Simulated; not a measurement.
# Mo2C: a trial structure relaxed, part 2 of 3

Aim: relax Mo2C from this start, beta-cristobalite type (Fd-3m, No. 227), and see where it ends.

DFT PBE, scalar-relativistic, plane waves, PAW. Earlier steps stand in the parts before.

### Step 4. Full relaxation

The input, input.yaml:

```yaml
crystal:
  lattice:
    - [0.0, 4.4673334013, 4.4673334013]
    - [4.4673334013, 0.0, 4.4673334013]
    - [4.4673334013, 4.4673334013, 0.0]
  atoms:
    - { symbol: Mo, position: [0.125, 0.125, 0.125] }
    - { symbol: Mo, position: [0.625, 0.125, 0.125] }
    - { symbol: Mo, position: [0.125, 0.125, 0.625] }
    - { symbol: Mo, position: [0.125, 0.625, 0.125] }
    - { symbol: C, position: [0.0, 0.0, 0.0] }
    - { symbol: C, position: [0.25, 0.25, 0.25] }
basis:
  ecutwfc: 420
kpoints:
  mp_grid: { grid: [8, 8, 8] }
hamiltonian:
  xc: pbe
scf:
  occupations: { method: gaussian, width: 0.1 }
output:
  forces: true
  stress: true
  eigenvalues: true
relax:
  adjacent_minimum: "off"
  f_tol: 0.01
  max_steps: 80
  cell: { stress_tol: 0.05 }
```

On the command line:

```sh
> dft run input.yaml --threads 1 --pin off --max-ram 2560MiB --backend cpu --events-out ev --progress --plain --runs-dir out
```

Standard output:

```text
Warning: RAYON_NUM_THREADS=1 ignored (pool sized by the plan → 1); use --threads N
Engine: dft, aarch64-unknown-linux-gnu
Pseudopotentials: kind: paw
Pseudopotential: Mo, paw, valence charge 14, recommended cutoff 420 eV (normal), Mo.paw
Pseudopotential: C, paw, valence charge 4, recommended cutoff 420 eV (normal), C.paw
Functional definition: PBE
  parameter kappa = 0.804
  parameter beta = 0.06672455060314922
  exchange = pbe_x(kappa = kappa, mu = beta*pi^2/3)
  correlation = pbe_c(beta = beta)
Crystal: 6 atoms, lattice volume = 178.310 Å³
Basis set: ecut = 420 eV, 3479 PW (Γ), exchange–correlation on 90×90×90 points (8 copies of the dense FFT grid, shifted against one another)
Bands: 39, of which v1, the nominal top of the filled ones, is band 32 counted from 1 (31 counted from 0)
Symmetry: 48 space group operations
Space group: Fd-3m (ITA 227), of the structure as read, at distance tolerance 5.6e-5 Å
k-points: 29 of 512
Non-local potential: Mo, projectors of the file, l = 0: 3, l = 1: 2, l = 2: 2, l = 3: 1
Non-local potential: C, projectors of the file, l = 0: 2, l = 1: 2, l = 2: 1
PAW form: soft (Blöchl's): semilocal exchange-correlation on the pseudo side does not see the compensation charge
PAW one-centre angular grid: Mo, 590 points (default); XC on 64 Gauss nodes
PAW one-centre angular grid: C, 110 points (default); XC on 64 Gauss nodes
Initial density: superposition of atomic densities (neutral atoms: chi_scale 0, normalization atom), corrected by the library's trained network
Initial wavefunctions: pseudopotential atomic-orbital guess
Functional: x = pbe(κ = 0.804, μ = 0.2195149727645171), c = pbe(β = 0.06672455060314922)
SCF iter   1: F=—  HF=-20310.985463 eV  |F-HF|=—  |Δ(HF+E_count)|=         —  Δρ=1.51e-2  dr2=1.70e-1  ethr=1.77e-3  ⟨swp⟩=5.7  Hψ=4169  notcnv=0
preconditioner: auto → LDOS  [metal: Δε(μ)=0.015 eV  Ē_g=3.895 eV  σ=0.100 eV  W_gap=0.09  n_scr=26 (ndim 8)  ℏωp=15.7 eV  f_vac=0.209  D(μ)=14.83/eV (n_scr^D=168)  β→1.0]
SCF iter   2: F=—  HF=-20310.986668 eV  |F-HF|=—  |Δ(HF+E_count)|=   1.21e-3  Δρ=7.63e-3  dr2=6.44e-2  ethr=2.65e-4  ⟨swp⟩=2.0  Hψ=2470  notcnv=0  defer=24
SCF iter   3: F=—  HF=-20310.965272 eV  |F-HF|=—  |Δ(HF+E_count)|=   2.14e-2  Δρ=1.22e-3  dr2=1.83e-3  ethr=1.01e-4  ⟨swp⟩=2.5  Hψ=2066  notcnv=0  defer=24
SCF iter   4: F=—  HF=-20310.966047 eV  |F-HF|=—  |Δ(HF+E_count)|=   7.75e-4  Δρ=2.12e-4  dr2=2.73e-4  ethr=2.86e-6  ⟨swp⟩=2.9  Hψ=2092  notcnv=0  defer=24
SCF iter   5: F=—  HF=-20310.966180 eV  |F-HF|=—  |Δ(HF+E_count)|=   1.32e-4  Δρ=9.24e-5  dr2=2.50e-5  ethr=4.26e-7  ⟨swp⟩=2.0  Hψ=1486  notcnv=0  defer=24
SCF iter   6: F=—  HF=-20310.966344 eV  |F-HF|=—  |Δ(HF+E_count)|=   1.64e-4  Δρ=2.45e-5  dr2=6.17e-7  ethr=3.91e-8  ⟨swp⟩=2.0  Hψ=1609  notcnv=0  defer=24
SCF iter   7: F=-20310.966346 eV  HF=-20310.966346 eV  |F-HF|=2.46e-8  |Δ(HF+E_count)|=   2.44e-6  Δρ=4.19e-6  dr2=5.33e-8  ethr=1.56e-10  ⟨swp⟩=9.7  Hψ=4788  notcnv=0
SCF 1 converged in 7 iterations: F = -20310.966346 eV  dr2 = 5.33e-8
relax step   1: F+E_penalty+E_count = -20310.96634634 eV  Δ(F+E_penalty+E_count) = +0.000e0 eV  max|allowed force component| = 2.776e-17 eV/Å  Δτ_max = 0.0000 Å  P = -0.061 GPa  Ω = 178.310 Å³  (7 SCF iters, dr2 threshold 1.00e-7 eV, accepted)
Crystal: 6 atoms, lattice volume = 178.189 Å³
Initial density: handed on by an earlier stage of this run
Initial wavefunctions: those handed on with the density
iter 1 solved again at ethr=7.98e-8 eV; its pass at ethr=3.10e-3 eV (dr2=5.11e-5 eV) is discarded
SCF iter   1: F=—  HF=-20310.966283 eV  |F-HF|=—  |Δ(HF+E_count)|=         —  Δρ=1.32e-4  dr2=4.90e-5  ethr=7.98e-8  ⟨swp⟩=2.4  Hψ=5349  notcnv=0
preconditioner: auto → LDOS  [metal: Δε(μ)=0.005 eV  Ē_g=3.902 eV  σ=0.100 eV  W_gap=0.03  n_scr=26 (ndim 8)  ℏωp=15.7 eV  f_vac=0.214  D(μ)=14.93/eV (n_scr^D=168)  β→1.0]
SCF iter   2: F=—  HF=-20310.966255 eV  |F-HF|=—  |Δ(HF+E_count)|=   2.76e-5  Δρ=6.85e-5  dr2=5.11e-6  ethr=7.65e-8  ⟨swp⟩=2.0  Hψ=1581  notcnv=0
SCF iter   3: F=—  HF=-20310.966426 eV  |F-HF|=—  |Δ(HF+E_count)|=   1.71e-4  Δρ=1.26e-5  dr2=2.69e-7  ethr=7.99e-9  ⟨swp⟩=2.0  Hψ=1576  notcnv=0
SCF iter   4: F=—  HF=-20310.966426 eV  |F-HF|=—  |Δ(HF+E_count)|=   6.44e-9  Δρ=4.34e-6  dr2=2.15e-8  ethr=4.20e-10  ⟨swp⟩=2.2  Hψ=1715  notcnv=0
SCF iter   5: F=-20310.966426 eV  HF=-20310.966426 eV  |F-HF|=5.13e-10  |Δ(HF+E_count)|=  3.97e-10  Δρ=5.93e-7  dr2=4.48e-10  ethr=1.44e-11  ⟨swp⟩=4.8  Hψ=3726  notcnv=0
SCF 2 converged in 5 iterations: F = -20310.966426 eV  dr2 = 4.48e-10
relax step   2: F+E_penalty+E_count = -20310.96642599 eV  Δ(F+E_penalty+E_count) = -7.965e-5 eV  max|allowed force component| = 2.991e-16 eV/Å  Δτ_max = 0.0000 Å  P = -0.006 GPa  Ω = 178.189 Å³  energy of the carried Pulay correction = +5.439e-5 eV  (5 SCF iters, dr2 threshold 9.23e-9 eV, accepted)
Initial wavefunctions: pseudopotential atomic-orbital guess (no wavefunctions were taken with the density)
iter 1 solved again at ethr=1.48e-7 eV; its pass at ethr=3.10e-3 eV (dr2=9.47e-5 eV) is discarded
SCF iter   1: F=—  HF=-20310.966187 eV  |F-HF|=—  |Δ(HF+E_count)|=         —  Δρ=2.12e-6  dr2=1.74e-9  ethr=1.48e-7  ⟨swp⟩=4.0  Hψ=7915  notcnv=0
eigensolver tolerance schedule: the retry pair's looser diagonalisation over-reported the residual by 54406.34 of it (diagonalisation noise at an unbounded share of the residual, at the tolerance the schedule requests for it); recorded, not acted on — ethr = c·dr2/N_el stays at c = 1.0e-1
preconditioner: auto → LDOS  [metal: Δε(μ)=0.005 eV  Ē_g=3.900 eV  σ=0.100 eV  W_gap=0.03  n_scr=26 (ndim 8)  ℏωp=15.7 eV  f_vac=0.214  D(μ)=14.93/eV (n_scr^D=168)  β→1.0]
SCF iter   2: F=—  HF=-20310.966359 eV  |F-HF|=—  |Δ(HF+E_count)|=   1.72e-4  Δρ=7.61e-7  dr2=6.39e-10  ethr=2.72e-12  ⟨swp⟩=3.8  Hψ=3305  notcnv=0
SCF iter   3: F=-20310.966359 eV  HF=-20310.966359 eV  |F-HF|=1.09e-11  |Δ(HF+E_count)|=  1.02e-10  Δρ=2.21e-7  dr2=3.64e-11  ethr=1.00e-12  ⟨swp⟩=4.1  Hψ=4799  notcnv=0
SCF 3 converged in 3 iterations: F = -20310.966359 eV  dr2 = 3.64e-11
relax step   3: F+E_penalty+E_count = -20310.96635919 eV  Δ(F+E_penalty+E_count) = +6.680e-5 eV  max|allowed force component| = 2.760e-16 eV/Å  Δτ_max = 0.0000 Å  P = -0.007 GPa  Ω = 178.189 Å³  stress off target by 6.54e-3 GPa  SCF on the basis re-selected at this cell (its energy is not comparable with the rows above)  (3 SCF iters)
basis re-selected at this cell: Δ(F+E_penalty+E_count) = +6.680e-5 eV, ΔP = -0.000 GPa vs the last step (what re-selecting the basis moved, of the pressure what is left beyond the Pulay correction that the steps carried, after the strain that the cell walked since its last selection, with what the two solves' SCF thresholds leave and, on support functions, any second-order correction that the steps lacked; it is no measure of the basis error at this ecutwfc). This SCF's stress stands 6.54e-3 GPa from its target on what of the cell is left free (relax.cell.stress_tol is 5.00e-2 GPa) and its largest allowed force component is 2.76e-16 eV/Å (relax.f_tol is 1.00e-2 eV/Å): within both
SCF converged after 3 iterations
Free energy (F): -20310.966359 eV
Harris-Foulkes:  -20310.966359 eV  (|F-HF|=1.09e-11)
Internal energy: -20310.891716 eV  (E = F + TS)
E sigma→0 (E₀):  -20310.929037 eV
Entropy (-TS):   -0.074644 eV (-12.441 meV/atom)
Fermi energy:    5.177651 eV
--- Per-component energies (eV) ---
  E_band       = -1094.598421
  E_kinetic    = 1927.993207
  E_local      = -8399.096515  (includes V_loc(G=0)·N_el)
  E_nonlocal   = 634.639576
  E_hartree    = 3173.557303
  E_xc         = -815.625379
  E_vxc        = -1015.243344  (∫ρ·V_xc dr)
  E_paw        = -13004.516794  (= ΣΔE_a)
  E_vpaw       = -590.006343  (= ΣTr[D̂ρ^β])
  E_aug_tail   = 0.000201  (compensation charges beyond the density's cutoff)
  E_ewald      = -3827.843314
  E_smearing   = -0.074644  (= −TS)
  E_closure    = -0.000000  (closes the sum)
  Σ components = -20310.966359   (vs F -20310.966359, Δ=0.00e0)
--- Forces (eV/Å), atoms counted from 1 ---
  atom   1  Mo     0.00000000     0.00000000    -0.00000000
  atom   2  Mo     0.00000000     0.00000000    -0.00000000
  atom   3  Mo    -0.00000000     0.00000000    -0.00000000
  atom   4  Mo     0.00000000    -0.00000000     0.00000000
  atom   5  C      0.00000000     0.00000000     0.00000000
  atom   6  C     -0.00000000    -0.00000000    -0.00000000
  max |Σ_I F_I| component: 9.25e-17 eV/Å
--- Stress (GPa, compression-positive) ---
       -0.006544      -0.000000       0.000000
       -0.000000      -0.006544      -0.000000
        0.000000      -0.000000      -0.006544
  P = ⅓ Tr σ = -0.0065 GPa (-0.065 kbar)
--- Band table (eV; the first three rows and the last of 29) ---
  k-point 0: bands = ["-55.7195", "-55.6747", "-55.6747", "-55.6747", "-30.2962", "-29.9230", "-29.9230", "-29.9230", "-29.8087", "-29.8087", "-29.6810", "-29.6810", "-29.6810", "-29.6775", "-29.6775", "-29.6775", "-7.1193", "-3.0106", "-0.6998", "-0.6998", "-0.6998", "3.1149", "3.6489", "3.6489", "4.2127", "4.2127", "4.2127", "4.3456", "4.3456", "4.3456", "4.8825", "4.8825", "4.8825", "6.1505", "6.1505", "6.1505", "6.2449", "6.2449", "7.5628"]
  k-point 1: bands = ["-55.7182", "-55.6760", "-55.6747", "-55.6747", "-30.2828", "-29.9234", "-29.9185", "-29.9185", "-29.8067", "-29.8067", "-29.6920", "-29.6869", "-29.6869", "-29.6810", "-29.6784", "-29.6784", "-7.0413", "-3.2560", "-0.6463", "-0.6463", "-0.4616", "3.1912", "3.4898", "3.4898", "3.7659", "4.1272", "4.1272", "4.3492", "4.3970", "4.3970", "4.9686", "4.9686", "5.1811", "6.1377", "6.1377", "6.1458", "6.2632", "6.2632", "7.5374"]
  k-point 2: bands = ["-55.7148", "-55.6794", "-55.6747", "-55.6747", "-30.2473", "-29.9246", "-29.9072", "-29.9072", "-29.7997", "-29.7997", "-29.7297", "-29.7055", "-29.7055", "-29.6810", "-29.6786", "-29.6786", "-6.8264", "-3.7803", "-0.5046", "-0.5046", "0.0606", "3.0604", "3.0687", "3.0687", "3.4362", "4.1003", "4.1003", "4.3598", "4.5574", "4.5574", "5.0408", "5.0408", "5.3418", "6.0182", "6.0182", "6.1344", "6.2520", "6.2520", "7.5627"]
  k-point 28: bands = ["-55.6972", "-55.6972", "-55.6747", "-55.6747", "-30.0653", "-30.0653", "-29.8493", "-29.8493", "-29.7900", "-29.7900", "-29.7658", "-29.7658", "-29.7089", "-29.7089", "-29.7084", "-29.7084", "-5.5667", "-5.5667", "0.2346", "0.2346", "1.5797", "1.5797", "1.6035", "1.6035", "4.4845", "4.4845", "4.5217", "4.5217", "4.8925", "4.8925", "4.9471", "4.9471", "5.4607", "5.4607", "5.6611", "5.6611", "6.1991", "6.1991", "6.6428"]
--- Relaxed structure (2 steps of the walk, 2 accepted, 1 SCFs on fresh bases) ---
  F+E_penalty+E_count = -20310.96635919 eV   max|allowed force component| = 2.760e-16 eV/Å   (the final SCF, on the basis selected at the relaxed cell)
  cell:  # Å, volume = 178.1893 Å³
    - [6.369215041119491e-36, 4.46632694194208, 4.46632694194208]
    - [4.46632694194208, 5.09537203289559e-35, 4.46632694194208]
    - [4.46632694194208, 4.46632694194208, -4.4584505287836414e-35]
  atoms:
    - { symbol: Mo, position: [0.125, 0.125, 0.125] }
    - { symbol: Mo, position: [0.6249999999999999, 0.125, 0.125] }
    - { symbol: Mo, position: [0.125, 0.125, 0.6249999999999999] }
    - { symbol: Mo, position: [0.125, 0.6249999999999999, 0.125] }
    - { symbol: C, position: [9.804849512364718e-36, -1.0029388050815819e-35, -7.334925589402614e-36] }
    - { symbol: C, position: [0.25, 0.25, 0.25] }
```

Run time: 35 s. Hardware: 1 thread of Arm Neoverse V1, shared host; peak memory 0.49 GiB.

Step by step:

| step | energy from step 1 (eV/cell) | largest force component (eV/Å) | pressure (GPa) | volume (Å³) |
| --- | --- | --- | --- | --- |
| 1 | 0.0000 | 0.0000 | -0.06 | 178.31 |
| 2 | -0.0001 | 0.0000 | -0.01 | 178.19 |
| 3 | 0.0000 | 0.0000 | -0.01 | 178.19 |

Step 1 is the start. Step 3 repeats the geometry before it on a plane-wave basis chosen anew for that cell, so its energy need not be comparable with the rows above.

Lengths and angles in the start's conventional setting:

|  | before | after | change |
| --- | --- | --- | --- |
| a (Å) | 8.935 | 8.933 | 0.0 % |
| b (Å) | 8.935 | 8.933 | 0.0 % |
| c (Å) | 8.935 | 8.933 | 0.0 % |
| volume (Å³/atom) | 29.72 | 29.70 | -0.1 % |
| shortest distance (Å) | 1.934 | 1.934 | 0.0 % |
| space group (0.01 Å) | Fd-3m | Fd-3m | same |

The run keeps the 48 symmetry operations of the start, so it could not have lowered the symmetry.

### Step 5. Variant: hubbard.sites [{species: Mo, l: d, u_eff: 2.0}], hubbard.double_counting fll, dispersion d3bjatm

The input, input.yaml:

```yaml
crystal:
  lattice:
    - [0.0, 4.4663269419, 4.4663269419]
    - [4.4663269419, 0.0, 4.4663269419]
    - [4.4663269419, 4.4663269419, 0.0]
  atoms:
    - { symbol: Mo, position: [0.125, 0.125, 0.125] }
    - { symbol: Mo, position: [0.625, 0.125, 0.125] }
    - { symbol: Mo, position: [0.125, 0.125, 0.625] }
    - { symbol: Mo, position: [0.125, 0.625, 0.125] }
    - { symbol: C, position: [0.0, 0.0, 0.0] }
    - { symbol: C, position: [0.25, 0.25, 0.25] }
basis:
  ecutwfc: 420
kpoints:
  mp_grid: { grid: [8, 8, 8] }
hamiltonian:
  xc: pbe
  hubbard: { sites: [{ species: Mo, l: d, u_eff: 2.0 }], double_counting: fll }
  dispersion: d3bjatm
scf:
  occupations: { method: gaussian, width: 0.1 }
output:
  forces: true
  eigenvalues: true
  stress: true
```

On the command line:

```sh
> dft run input.yaml --threads 1 --pin off --max-ram 2560MiB --backend cpu --events-out ev --progress --plain --runs-dir out
```

Standard output, shortened:

```text
Warning: RAYON_NUM_THREADS=1 ignored (pool sized by the plan → 1); use --threads N
Mo: projections on atomic orbitals take those of the free atom [Ar 3d10] 4s2 4p6 4d5 5s1, of charge +0.00 (hamiltonian.pseudopotentials.projection_atoms); the dataset's partial waves leave at most 6.0e-6 of an orbital's norm unspanned inside its sphere
[...]
  atom   3  Mo    -0.00000000    -0.00000000    -0.00000000
  atom   4  Mo    -0.00000000    -0.00000000    -0.00000000
  atom   5  C      0.00000000     0.00000000     0.00000000
  atom   6  C     -0.00000000    -0.00000000    -0.00000000
[...]
--- Stress (GPa, compression-positive) ---
       -1.019115      -0.000000       0.000000
        0.000000      -1.019115       0.000000
        0.000000       0.000000      -1.019115
  P = ⅓ Tr σ = -1.0191 GPa (-10.191 kbar)
--- Band table (eV; the first three rows and the last of 29) ---
[...]
Occupation matrices written to <dir>
```

Wall time 20 s (1 thread of Arm Neoverse V1, shared host); peak memory 0.61 GiB.

| run | ending | energy change | pressure (GPa) | gap (eV) | force (eV/Å) | cycles | time |
| --- | --- | --- | --- | --- | --- | --- | --- |
| step 4 | converged | 0 | 0.0 | 0.00 | 0.00 | - | 35 s |
| variant | converged | +1.27 eV/atom (U changed: no physical gain or loss) (offset of the dispersion model) | -1.0 | 0.00 | 0.00 | 13 | 20 s |

Changing the Hubbard U and dispersion term moves the energy by +1.27 eV/atom, and the pressure goes from 0.0 to -1.0 GPa. The U term adds an energy of its own, so the shift says nothing about which run is better.

### Step 6. Reference for the rattle test

The input, input.yaml:

```yaml
crystal:
  lattice:
    - [0.0, 4.4663269419, 4.4663269419]
    - [4.4663269419, 0.0, 4.4663269419]
    - [4.4663269419, 4.4663269419, 0.0]
  atoms:
    - { symbol: Mo, position: [0.125, 0.125, 0.125] }
    - { symbol: Mo, position: [0.625, 0.125, 0.125] }
    - { symbol: Mo, position: [0.125, 0.125, 0.625] }
    - { symbol: Mo, position: [0.125, 0.625, 0.125] }
    - { symbol: C, position: [0.0, 1.0, 0.0] }
    - { symbol: C, position: [0.25, 0.25, 0.25] }
basis:
  ecutwfc: 420
kpoints:
  mp_grid: { grid: [6, 6, 6] }
hamiltonian:
  xc: pbe
scf:
  occupations: { method: gaussian, width: 0.1 }
output:
  forces: true
  stress: true
  eigenvalues: true
```

On the command line:

```sh
> dft run input.yaml --threads 1 --pin off --max-ram 2560MiB --backend cpu --events-out ev --progress --plain --runs-dir out
```

Standard output, shortened:

```text
[...]
SCF converged after 7 iterations
Free energy (F): -20310.969669 eV
[...]
E sigma→0 (E₀):  -20310.933028 eV
Entropy (-TS):   -0.073283 eV (-12.214 meV/atom)
Fermi energy:    5.173594 eV
[...]
--- Forces (eV/Å), atoms counted from 1 ---
  atom   1  Mo    -0.00000000     0.00000000    -0.00000000
  atom   2  Mo    -0.00000000     0.00000000    -0.00000000
  atom   3  Mo    -0.00000000    -0.00000000     0.00000000
  atom   4  Mo     0.00000000     0.00000000     0.00000000
  atom   5  C      0.00000000     0.00000000     0.00000000
  atom   6  C     -0.00000000     0.00000000     0.00000000
[...]
--- Stress (GPa, compression-positive) ---
       -0.006676       0.000000       0.000000
        0.000000      -0.006676       0.000000
        0.000000      -0.000000      -0.006676
  P = ⅓ Tr σ = -0.0067 GPa (-0.067 kbar)
--- Band table (eV; the first three rows and the last of 16) ---
[...]
```

Run time: 6.3 s. Hardware: 1 thread of Arm Neoverse V1, shared host; peak memory 0.43 GiB.

[end of part 2 of 3]
